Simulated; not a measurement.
# Be started in the widest void in zincblende InP, 65 atoms, charge +2, part 2 of 3

PAW. Earlier steps stand in the parts before.

## Step 4: Nudged elastic band for the jump

File in.yaml:

```yaml
crystal:
  lattice:
    - [11.756020, 0.000000, 0.000000]
    - [0.000000, 11.756020, 0.000000]
    - [0.000000, 0.000000, 11.756020]
  atoms:
    - { symbol: In, position: [0.000285, 0.999827, 0.000526] }
    - { symbol: In, position: [0.996038, 0.000447, 0.498548] }
    - { symbol: In, position: [0.999192, 0.501490, 0.999348] }
    - { symbol: In, position: [0.996895, 0.502007, 0.499175] }
    - { symbol: In, position: [0.498219, 0.000391, 0.996359] }
    - { symbol: In, position: [0.502484, 0.998376, 0.502753] }
    - { symbol: In, position: [0.498974, 0.501944, 0.997056] }
    - { symbol: In, position: [0.499285, 0.519478, 0.499524] }
    - { symbol: In, position: [0.247472, 0.250858, 0.996383] }
    - { symbol: In, position: [0.230962, 0.250543, 0.499591] }
    - { symbol: In, position: [0.248261, 0.750949, 0.999599] }
    - { symbol: In, position: [0.247678, 0.753716, 0.498826] }
    - { symbol: In, position: [0.749263, 0.250992, 0.997124] }
    - { symbol: In, position: [0.751575, 0.247932, 0.502820] }
    - { symbol: In, position: [0.749813, 0.749401, 0.001031] }
    - { symbol: In, position: [0.749486, 0.753670, 0.499415] }
    - { symbol: In, position: [0.248535, 0.003301, 0.248472] }
    - { symbol: In, position: [0.249192, 0.999717, 0.750050] }
    - { symbol: In, position: [0.248579, 0.501095, 0.248880] }
    - { symbol: In, position: [0.248225, 0.503120, 0.748706] }
    - { symbol: In, position: [0.749812, 0.999678, 0.249511] }
    - { symbol: In, position: [0.752580, 0.997730, 0.752704] }
    - { symbol: In, position: [0.748615, 0.503100, 0.248190] }
    - { symbol: In, position: [0.750594, 0.500675, 0.750864] }
    - { symbol: In, position: [0.996249, 0.250880, 0.247781] }
    - { symbol: In, position: [0.996846, 0.250952, 0.749567] }
    - { symbol: In, position: [0.999370, 0.750998, 0.248602] }
    - { symbol: In, position: [0.000840, 0.749379, 0.750124] }
    - { symbol: In, position: [0.499218, 0.250580, 0.230973] }
    - { symbol: In, position: [0.502442, 0.247981, 0.751806] }
    - { symbol: In, position: [0.498672, 0.753635, 0.248026] }
    - { symbol: In, position: [0.499123, 0.753664, 0.749816] }
    - { symbol: P, position: [0.124218, 0.128027, 0.124462] }
    - { symbol: P, position: [0.119712, 0.122011, 0.626871] }
    - { symbol: P, position: [0.124014, 0.625484, 0.124312] }
    - { symbol: P, position: [0.124790, 0.625169, 0.621669] }
    - { symbol: P, position: [0.626628, 0.121977, 0.120046] }
    - { symbol: P, position: [0.626728, 0.123207, 0.627042] }
    - { symbol: P, position: [0.621394, 0.625077, 0.125050] }
    - { symbol: P, position: [0.627567, 0.629468, 0.627827] }
    - { symbol: P, position: [0.370538, 0.378354, 0.119507] }
    - { symbol: P, position: [0.380009, 0.368595, 0.612533] }
    - { symbol: P, position: [0.373899, 0.878268, 0.123940] }
    - { symbol: P, position: [0.373230, 0.876311, 0.623749] }
    - { symbol: P, position: [0.871371, 0.375737, 0.124047] }
    - { symbol: P, position: [0.873375, 0.376664, 0.624062] }
    - { symbol: P, position: [0.874142, 0.875427, 0.124456] }
    - { symbol: P, position: [0.875632, 0.874325, 0.625122] }
    - { symbol: P, position: [0.381738, 0.137154, 0.381784] }
    - { symbol: P, position: [0.373012, 0.126118, 0.872890] }
    - { symbol: P, position: [0.370654, 0.630328, 0.370890] }
    - { symbol: P, position: [0.374572, 0.626447, 0.872302] }
    - { symbol: P, position: [0.872587, 0.126197, 0.373245] }
    - { symbol: P, position: [0.875356, 0.125303, 0.875692] }
    - { symbol: P, position: [0.871889, 0.626386, 0.374857] }
    - { symbol: P, position: [0.874448, 0.625854, 0.874723] }
    - { symbol: P, position: [0.119290, 0.378293, 0.370884] }
    - { symbol: P, position: [0.123852, 0.375859, 0.871483] }
    - { symbol: P, position: [0.123765, 0.878612, 0.374024] }
    - { symbol: P, position: [0.124194, 0.875440, 0.874428] }
    - { symbol: P, position: [0.612468, 0.368393, 0.380064] }
    - { symbol: P, position: [0.623869, 0.376601, 0.873619] }
    - { symbol: P, position: [0.623532, 0.876311, 0.373504] }
    - { symbol: P, position: [0.624876, 0.874464, 0.875816] }
    - { symbol: Be, position: [0.470238, 0.283465, 0.469997] }
  symmetry: { detect: false }
kpoints:
  mp_grid: { grid: [1, 1, 1], shift: [0.25, 0.25, 0.25] }
hamiltonian:
  xc: pbesol
total_charge: 2
scf:
  occupations: { method: fermi_dirac, width: 0.01 }
neb:
  images: 5
  f_tol: 0.06
  max_iterations: 90
  relax_end_points: true
  final_atoms:
    - { symbol: In, position: [0.000285, 0.999827, 0.000526] }
    - { symbol: In, position: [0.996038, 0.000447, 0.498548] }
    - { symbol: In, position: [0.999192, 0.501490, 0.999348] }
    - { symbol: In, position: [0.996895, 0.502007, 0.499175] }
    - { symbol: In, position: [0.498219, 0.000391, 0.996359] }
    - { symbol: In, position: [0.502484, 0.998376, 0.502753] }
    - { symbol: In, position: [0.498974, 0.501944, 0.997056] }
    - { symbol: In, position: [0.499285, 0.519478, 0.499524] }
    - { symbol: In, position: [0.247472, 0.250858, 0.996383] }
    - { symbol: In, position: [0.230962, 0.250543, 0.499591] }
    - { symbol: In, position: [0.248261, 0.750949, 0.999599] }
    - { symbol: In, position: [0.247678, 0.753716, 0.498826] }
    - { symbol: In, position: [0.749263, 0.250992, 0.997124] }
    - { symbol: In, position: [0.751575, 0.247932, 0.502820] }
    - { symbol: In, position: [0.749813, 0.749401, 0.001031] }
    - { symbol: In, position: [0.749486, 0.753670, 0.499415] }
    - { symbol: In, position: [0.248535, 0.003301, 0.248472] }
    - { symbol: In, position: [0.249192, 0.999717, 0.750050] }
    - { symbol: In, position: [0.248579, 0.501095, 0.248880] }
    - { symbol: In, position: [0.248225, 0.503120, 0.748706] }
    - { symbol: In, position: [0.749812, 0.999678, 0.249511] }
    - { symbol: In, position: [0.752580, 0.997730, 0.752704] }
    - { symbol: In, position: [0.748615, 0.503100, 0.248190] }
    - { symbol: In, position: [0.750594, 0.500675, 0.750864] }
    - { symbol: In, position: [0.996249, 0.250880, 0.247781] }
    - { symbol: In, position: [0.996846, 0.250952, 0.749567] }
    - { symbol: In, position: [0.999370, 0.750998, 0.248602] }
    - { symbol: In, position: [0.000840, 0.749379, 0.750124] }
    - { symbol: In, position: [0.499218, 0.250580, 0.230973] }
    - { symbol: In, position: [0.502442, 0.247981, 0.751806] }
    - { symbol: In, position: [0.498672, 0.753635, 0.248026] }
    - { symbol: In, position: [0.499123, 0.753664, 0.749816] }
    - { symbol: P, position: [0.124218, 0.128027, 0.124462] }
    - { symbol: P, position: [0.119712, 0.122011, 0.626871] }
    - { symbol: P, position: [0.124014, 0.625484, 0.124312] }
    - { symbol: P, position: [0.124790, 0.625169, 0.621669] }
    - { symbol: P, position: [0.626628, 0.121977, 0.120046] }
    - { symbol: P, position: [0.626728, 0.123207, 0.627042] }
    - { symbol: P, position: [0.621394, 0.625077, 0.125050] }
    - { symbol: P, position: [0.627567, 0.629468, 0.627827] }
    - { symbol: P, position: [0.370538, 0.378354, 0.119507] }
    - { symbol: P, position: [0.380009, 0.368595, 0.612533] }
    - { symbol: P, position: [0.373899, 0.878268, 0.123940] }
    - { symbol: P, position: [0.373230, 0.876311, 0.623749] }
    - { symbol: P, position: [0.871371, 0.375737, 0.124047] }
    - { symbol: P, position: [0.873375, 0.376664, 0.624062] }
    - { symbol: P, position: [0.874142, 0.875427, 0.124456] }
    - { symbol: P, position: [0.875632, 0.874325, 0.625122] }
    - { symbol: P, position: [0.381738, 0.137154, 0.381784] }
    - { symbol: P, position: [0.373012, 0.126118, 0.872890] }
    - { symbol: P, position: [0.370654, 0.630328, 0.370890] }
    - { symbol: P, position: [0.374572, 0.626447, 0.872302] }
    - { symbol: P, position: [0.872587, 0.126197, 0.373245] }
    - { symbol: P, position: [0.875356, 0.125303, 0.875692] }
    - { symbol: P, position: [0.871889, 0.626386, 0.374857] }
    - { symbol: P, position: [0.874448, 0.625854, 0.874723] }
    - { symbol: P, position: [0.119290, 0.378293, 0.370884] }
    - { symbol: P, position: [0.123852, 0.375859, 0.871483] }
    - { symbol: P, position: [0.123765, 0.878612, 0.374024] }
    - { symbol: P, position: [0.124194, 0.875440, 0.874428] }
    - { symbol: P, position: [0.612468, 0.368393, 0.380064] }
    - { symbol: P, position: [0.623869, 0.376601, 0.873619] }
    - { symbol: P, position: [0.623532, 0.876311, 0.373504] }
    - { symbol: P, position: [0.624876, 0.874464, 0.875816] }
    - { symbol: Be, position: [0.595238, 0.408465, 0.594997] }
```

On the command line:

```console
$ dft run in.yaml --threads 8 --pin off --max-ram 118750MiB --runs-dir r --events-out ev --progress --plain --backend cuda --devices 0, --max-vram 170GiB
```

The log of the run:

```text
Pseudopotentials: kind: paw
Functional definition: PBEsol
  exchange = pbesol_x
  correlation = pbesol_c
parallel-image band execution: 3 concurrent image workers
NEB image 0
Crystal: 65 atoms, lattice volume = 1624.729 Å³
Basis set: ecut = 420 eV, 31559 PW (Γ), exchange–correlation on 160×160×160 points (8 copies of the dense FFT grid, shifted against one another)
Bands: 353, of which v1, the nominal top of the filled ones, is band 288 counted from 1 (287 counted from 0)
Symmetry: 1 space group operations
k-points: 1
Non-local potential: In, projectors of the file, l = 0: 2, l = 1: 2, l = 2: 2, l = 3: 2
Non-local potential: P, projectors of the file, l = 0: 2, l = 1: 2, l = 2: 2
Non-local potential: Be, projectors of the file, l = 0: 2, l = 1: 2, l = 2: 1
PAW form: soft (Blöchl's): semilocal exchange-correlation on the pseudo side does not see the compensation charge
PAW frozen core: In, regenerated for the run's functional, and the local potential with it (the file was generated under x = pbe(κ = 0.804, μ = 0.2195149727645171), c = pbe(β = 0.06672455060314922))
PAW frozen core: P, regenerated for the run's functional, and the local potential with it (the file was generated under x = pbe(κ = 0.804, μ = 0.2195149727645171), c = pbe(β = 0.06672455060314922))
PAW frozen core: Be, regenerated for the run's functional, and the local potential with it (the file was generated under x = pbe(κ = 0.804, μ = 0.2195149727645171), c = pbe(β = 0.06672455060314922))
PAW one-centre angular grid: In, 590 points (default); XC on 64 Gauss nodes
PAW one-centre angular grid: P, 110 points (default); XC on 64 Gauss nodes
PAW one-centre angular grid: Be, 110 points (default); XC on 64 Gauss nodes
Initial density: superposition of atomic densities (neutral atoms scaled as one to the charged cell's electrons: chi_scale 0, normalization atom), corrected by the library's trained network
Initial wavefunctions: pseudopotential atomic-orbital guess
Functional: x = pbesol(κ = 0.804, μ = 0.12345679012345678), c = pbesol(β = 0.046)
SCF iter   1: F=—  HF=-200612.023440 eV  |F-HF|=—  |Δ(HF+E_count)|=         —  Δρ=7.24e-3  dr2=1.72e0  ethr=1.77e-3  ⟨swp⟩=8.0  Hψ=1693  notcnv=0  defer=13
preconditioner: auto → Resta (q_TF=auto, 2.295 Å⁻¹)  ε∞=3.8  [insulator: Δε(μ)=1.380 eV  Ē_g=13.294 eV  σ=0.010 eV  W_gap=1.00  n_scr=340 (ndim 8)  ℏωp=22.1 eV  f_vac=0.019  D(μ)=0.00/eV (n_scr^D=0)  ε∞_Penn≈3.8]
SCF iter   2: F=—  HF=-200611.477492 eV  |F-HF|=—  |Δ(HF+E_count)|=   5.46e-1  Δρ=2.38e-3  dr2=1.73e-1  ethr=2.99e-4  ⟨swp⟩=4.0  Hψ=783  notcnv=0  defer=61
[... 5 lines of SCF cycles left out ...]
SCF iter   8: F=—  HF=-200611.433710 eV  |F-HF|=—  |Δ(HF+E_count)|=   5.46e-7  Δρ=2.42e-6  dr2=2.35e-7  ethr=3.27e-10  ⟨swp⟩=3.0  Hψ=611  notcnv=0  defer=61
SCF iter   9: F=-200611.433710 eV  HF=-200611.433710 eV  |F-HF|=9.31e-10  |Δ(HF+E_count)|=   5.02e-8  Δρ=6.46e-7  dr2=1.36e-8  ethr=1.74e-11  ⟨swp⟩=4.0  Hψ=1004  notcnv=0
SCF 1 converged in 9 iterations: F = -200611.433710 eV  dr2 = 1.36e-8
NSCF: frozen V_eff on 1 k-points
NEB image 6
[... 10 lines left out ...]
NSCF: frozen V_eff on 1 k-points
NEB end point (image 0): max|allowed force component| = 2.487e-2 eV/Å (the criterion of neb.relax_end_points is 1.200e-2)
NEB end point (image 6): max|allowed force component| = 2.880e0 eV/Å (the criterion of neb.relax_end_points is 1.200e-2)
NEB image 0, for its relaxation
[... 2 lines left out ...]
[... from here the SCF cycle lines were not kept, up to the last twenty ...]
[... 1 line left out ...]
NEB image 0, for its relaxation
[... 1 line left out ...]
NEB image 0, for its relaxation
NEB image 0
[... 1 line left out ...]
NSCF: frozen V_eff on 1 k-points
NEB end point (image 0): relaxed in 12 SCF iterations, 0.000488 eV lower, largest move of an atom 0.004 Å; not tested for a saddle point
NEB image 6, for its relaxation
[... 1 line left out ...]
NEB image 6, for its relaxation
[... 1 line left out ...]
NEB image 6, for its relaxation
[... 1 line left out ...]
NEB image 6, for its relaxation
[... 1 line left out ...]
NEB image 6, for its relaxation
[... 1 line left out ...]
NEB image 6, for its relaxation
[... 1 line left out ...]
NEB image 6, for its relaxation
[... 1 line left out ...]
NEB image 6
[... 1 line left out ...]
NSCF: frozen V_eff on 1 k-points
NEB end point (image 6): relaxed in 46 SCF iterations, 1.851366 eV lower, largest move of an atom 0.669 Å; not tested for a saddle point
NEB image 1
[... 1 line left out ...]
NEB image 2
[... 1 line left out ...]
NEB image 3
[... 1 line left out ...]
NEB image 4
[... 1 line left out ...]
NEB image 5
[... from here on, the SCF cycles and remarks between the steps are left out, and one step in 2 is shown ...]
NEB iter   1: max|band force component| = 2.451e0 eV/Å  barrier→ = 1.2800 eV  barrier← = 0.4820 eV  Δτ_max = 0.1604 Å  (68 SCF iters)
NEB iter   2: max|band force component| = 7.974e-1 eV/Å  barrier→ = 0.8975 eV  barrier← = 0.0994 eV  Δτ_max = 0.0839 Å  (40 SCF iters)
NEB iter   4: max|band force component| = 4.757e-1 eV/Å  barrier→ = 0.8642 eV  barrier← = 0.0662 eV  CI = image 5  Δτ_max = 0.1993 Å  (37 SCF iters)
NEB iter   6: max|band force component| = 2.867e-1 eV/Å  barrier→ = 0.8632 eV  barrier← = 0.0652 eV  CI = image 5  Δτ_max = 0.0503 Å  (32 SCF iters)
NEB iter   8: max|band force component| = 2.105e-2 eV/Å  barrier→ = 0.8632 eV  barrier← = 0.0652 eV  CI = image 5  Δτ_max = 0.0000 Å  (234 SCF iters)
SCF converged after 3 iterations
Free energy (F): -200610.571010 eV
Harris-Foulkes:  -200610.571010 eV  (|F-HF|=2.24e-8)
Internal energy: -200610.571010 eV  (E = F + TS)
E sigma→0 (E₀):  -200610.571010 eV
Fermi energy:    7.275962 eV
--- Per-component energies (eV) ---
  E_band       = -1748.159268
  E_kinetic    = 10022.429561
  E_local      = -44841.115608  (includes V_loc(G=0)·N_el)
  E_nonlocal   = 12887.279471
  E_hartree    = 17638.572097
  E_xc         = -8769.861639
  E_vxc        = -5118.457310  (∫ρ·V_xc dr)
  E_paw        = -148503.574375  (= ΣΔE_a)
  E_vpaw       = -9975.440928  (= ΣTr[D̂ρ^β])
  E_aug_tail   = 0.000921  (compensation charges beyond the density's cutoff)
  E_ewald      = -39053.334923
  E_core_change = 9.033485  (= ΣΔE_core)
  E_smearing   = -0.000000  (= −TS)
  E_closure    = 0.000000  (closes the sum)
  E_deformation_potential = 26.069532  (in the stress; not in F)
  Σ components = -200610.571010   (vs F -200610.571010, Δ=0.00e0)
--- Forces (eV/Å), atoms counted from 1 ---
  atom   1  In     0.00005202     0.00000827     0.00005207
  atom   2  In     0.00003001    -0.00004340    -0.00022749
[... 5 atoms left out ...]
  atom   8  In    -0.00201799     0.00184144    -0.00206451
[... 1 atom left out ...]
  atom  10  In     0.00032581     0.00031446     0.00063451
[... 3 atoms left out ...]
  atom  14  In     0.00105905    -0.00034217     0.00031804
[... 4 atoms left out ...]
  atom  19  In    -0.00066652     0.00077973    -0.00066809
[... 4 atoms left out ...]
  atom  24  In    -0.00092170     0.00086066    -0.00092151
[... 4 atoms left out ...]
  atom  29  In     0.00062643     0.00030999     0.00032414
[... 12 atoms left out ...]
  atom  42  P     -0.00169320    -0.00007434    -0.00022920
[... 8 atoms left out ...]
  atom  51  P      0.00136627    -0.00067519     0.00138248
[... 5 atoms left out ...]
  atom  57  P     -0.00015632     0.00004819     0.00013849
[... 3 atoms left out ...]
  atom  61  P     -0.00024202    -0.00005414    -0.00170206
[... 3 atoms left out ...]
  atom  65  Be     0.00126677    -0.00136867     0.00129831
  max |Σ_I F_I| component: 7.77e-5 eV/Å
--- Band table (eV) ---
[... 1 line left out ...]
--- NEB band (7 images, 8 band iterations, 511 SCF iterations, 58 more in tests of the images' electronic states and relaxations of end points) ---
  forward barrier  = 0.863189 eV
  backward barrier = 0.065172 eV
  lagrangian_above_aufbau_ev (what the smearing adds, to first order; not taken off the barriers): saddle image -0.000000 eV, end points -0.000000 and -0.000000 eV
  climbing image's point = a first-order saddle point (lowest curvatures found: -1.15 and 0.74 eV/Å²)
  energies are F+E_penalty+E_count in eV, relative to image 0
  image     s (Å)  Δ vs image 0  max|band force component| (eV/Å)
      0    0.0000      0.000000                                 —
      1    0.6046     -0.000090                          1.718e-2
      2    1.2093     -0.013853                          2.105e-2
      3    1.8136      0.150095                          7.394e-3
      4    2.4177      0.618077                          3.503e-3
  *   5    3.0216      0.863189                          2.242e-3
      6    3.5324      0.798017                                 —
  saddle-point geometry (image 5):
  cell:  # Å, volume = 1624.7291 Å³
    - [11.75602, 0.0, 0.0]
    - [0.0, 11.75602, 0.0]
    - [0.0, 0.0, 11.75602]
  atoms:
    - { symbol: In, position: [-0.0006506828014540923, 1.0000292727453566, -0.00042478824570382794] }
    - { symbol: In, position: [0.9953821250378208, 0.004197812490891165, 0.4999313495391018] }
[... 5 atoms left out ...]
    - { symbol: In, position: [0.47198779878541586, 0.5449089826901303, 0.47221741506205983] }
[... 1 atom left out ...]
    - { symbol: In, position: [0.2540734046739177, 0.24809220545108276, 0.49837791563981804] }
[... 8 atoms left out ...]
    - { symbol: In, position: [0.24060161877084338, 0.4951700758661203, 0.2408276293710784] }
[... 9 atoms left out ...]
    - { symbol: In, position: [0.4981522648581378, 0.248092284349141, 0.2542994874757578] }
[... 12 atoms left out ...]
    - { symbol: P, position: [0.3880983323704733, 0.38123634193366895, 0.6145908767116265] }
[... 8 atoms left out ...]
    - { symbol: P, position: [0.3482192079806953, 0.6500704891545055, 0.3484449130966809] }
[... 5 atoms left out ...]
    - { symbol: P, position: [0.12617528996133048, 0.3734128209225284, 0.37629295758183817] }
[... 3 atoms left out ...]
    - { symbol: P, position: [0.6143644849365033, 0.3812369013813473, 0.388324167904787] }
[... 3 atoms left out ...]
    - { symbol: Be, position: [0.564905100553876, 0.3893430419280288, 0.5651303305924981] }
```

Run time: 30 s. Hardware: 1 × NVIDIA GB200 with 8 threads of Arm Neoverse-V2, shared host; peak host memory 3 GiB.

Images of the final band:

| image | path (Å) | energy (eV) | Be65: x | y | z (Å) |
| --- | --- | --- | --- | --- | --- |
| 0 | 0.00 | 0.000 | 5.528 | 3.333 | 5.528 |
| 1 | 0.60 | 0.000 | 5.837 | 3.072 | 5.840 |
| 2 | 1.21 | -0.014 | 6.160 | 3.273 | 6.163 |
| 3 | 1.81 | 0.150 | 6.364 | 3.625 | 6.367 |
| 4 | 2.42 | 0.618 | 6.494 | 4.096 | 6.497 |
| 5 | 3.02 | 0.863 | 6.641 | 4.577 | 6.644 |
| 6 | 3.53 | 0.798 | 6.764 | 4.958 | 6.766 |

At the highest image the nearest atoms to Be65 are P42 at 2.16 Å, P61 at 2.16 Å, In8 at 2.39 Å, P40 at 2.73 Å, In30 at 2.90 Å.

The barrier read from these images is 0.86 eV, at the single k point (¼, ¼, ¼) in a cell of 65 atoms.

[end of part 2 of 3]
